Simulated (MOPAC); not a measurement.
## SnO2: one setting at a time in MOPAC

Simulated with MOPAC 23.2.5. This is a test of settings. The cell was built from a prototype and was relaxed with r2SCAN in plane waves (unnamed code). Not every such cell is a known phase. All runs are without spin polarisation.

Space group Fm-3m (No. 225), cubic; a = 5.067 Å in the conventional setting, 10.84 Å³ an atom. Sn is surrounded by 8 O at 2.19 Å; O is surrounded by 4 Sn at 2.19 Å.

The base run uses PM7 on a cluster of 96 atoms.

```
PM7 1SCF GRADIENTS AUX(PRECISION=6) THREADS=1
crystal as a cluster of 2x2x2 conventional cells

Sn 5.066934 1 0.000000 1 0.000000 1
O 6.333667 1 1.266733 1 1.266733 1
O 8.867134 1 3.800200 1 3.800200 1
Sn 7.600401 1 2.533467 1 0.000000 1
O 8.867134 1 3.800200 1 1.266733 1
O 1.266733 1 6.333667 1 3.800200 1
Sn 7.600401 1 0.000000 1 2.533467 1
O 8.867134 1 1.266733 1 3.800200 1
O 1.266733 1 3.800200 1 6.333667 1
Sn 0.000000 1 0.000000 1 0.000000 1
O 1.266733 1 1.266733 1 1.266733 1
O 3.800200 1 3.800200 1 3.800200 1
Sn 2.533467 1 2.533467 1 0.000000 1
O 3.800200 1 3.800200 1 1.266733 1
O 6.333667 1 6.333667 1 3.800200 1
Sn 5.066934 1 5.066934 1 0.000000 1
O 6.333667 1 6.333667 1 1.266733 1
O 8.867134 1 8.867134 1 3.800200 1
Sn 7.600401 1 7.600401 1 0.000000 1
O 8.867134 1 8.867134 1 1.266733 1
O 1.266733 1 1.266733 1 3.800200 1
Sn 2.533467 1 0.000000 1 2.533467 1
O 3.800200 1 1.266733 1 3.800200 1
[... 59 lines left out ...]
O 3.800200 1 8.867134 1 6.333667 1
O 6.333667 1 1.266733 1 8.867134 1
Sn 0.000000 1 2.533467 1 7.600401 1
O 1.266733 1 3.800200 1 8.867134 1
O 3.800200 1 6.333667 1 1.266733 1
Sn 2.533467 1 5.066934 1 7.600401 1
O 3.800200 1 6.333667 1 8.867134 1
O 6.333667 1 8.867134 1 1.266733 1
Sn 5.066934 1 7.600401 1 7.600401 1
O 6.333667 1 8.867134 1 8.867134 1
O 8.867134 1 1.266733 1 1.266733 1
Sn 0.000000 1 7.600401 1 7.600401 1
O 1.266733 1 8.867134 1 8.867134 1
O 3.800200 1 1.266733 1 1.266733 1
Tv 10.133868 1 0.000000 1 0.000000 1
Tv 0.000000 1 10.133868 1 0.000000 1
Tv 0.000000 1 0.000000 1 10.133868 1
```

Command: `mopac run.mop`. It took 3.8 s on 1 thread of Arm Neoverse V2, on a shared host, peak memory 0.032 GiB.

It converged with a gap of 7.33 eV. MOPAC's gap is a Hartree-Fock orbital gap, usually far wider than a measured one, and its energy is the heat of formation.

Each further run moved one setting: method (Hamiltonian); CUTOFP (reach of the lattice sums in Å); SCFCRT (SCF criterion); cluster (size of the cluster in conventional cells). Changes are from the base run, which isn't itself converged in every setting; energies of another Hamiltonian, functional, basis or charge aren't compared.

```json
{"setting": "method = MNDOD", "how it ended": "refused", "gap change (eV)": "–", "energy change (meV/atom)": "–", "time (s)": "0.05"}
{"setting": "CUTOFP = 40", "how it ended": "converged", "gap change (eV)": "0.00", "energy change (meV/atom)": "-0.8", "time (s)": "5.1"}
{"setting": "CUTOFP = 10", "how it ended": "converged", "gap change (eV)": "-0.12", "energy change (meV/atom)": "80.9", "time (s)": "1.5"}
{"setting": "method = PM3", "how it ended": "converged", "gap change (eV)": "-0.09", "energy change (meV/atom)": "–", "time (s)": "3.9"}
{"setting": "SCFCRT = 1e-2 (poor on purpose)", "how it ended": "converged", "gap change (eV)": "0.00", "energy change (meV/atom)": "0.0", "time (s)": "3.7"}
{"setting": "cluster = 1x1x1 (poor on purpose)", "how it ended": "refused", "gap change (eV)": "–", "energy change (meV/atom)": "–", "time (s)": "0.04"}
```

With method = MNDOD nothing was computed: the Hamiltonian has no parameters for an element here. CUTOFP = 40 changes nothing that matters here. SCFCRT = 1e-2 changes nothing that matters here. With cluster = 1x1x1 nothing was computed: the program refuses so small a cluster.

The end of the log, shortened, for method = MNDOD:

```
    NO.       ATOM           X           Y           Z
  O: (MNDO): M.J.S. DEWAR, W. THIEL, J. AM. CHEM. SOC., 99, 4899, (1977)
 DATA ARE NOT AVAILABLE FOR ELEMENT NO. 50
          SOME ELEMENTS HAVE BEEN SPECIFIED FOR WHICH
          NO PARAMETERS ARE AVAILABLE.  CALCULATION STOPPED.
          Parameters for some elements are missing
           Empirical Formula: O64 Sn32  =    96 atoms
 *     Error and normal termination messages reported in this calculation     *
 * Parameters for some elements are missing                                   *
 * JOB ENDED NORMALLY                                                         *
 TOTAL JOB TIME:             0.00 SECONDS
 == MOPAC DONE ==
```

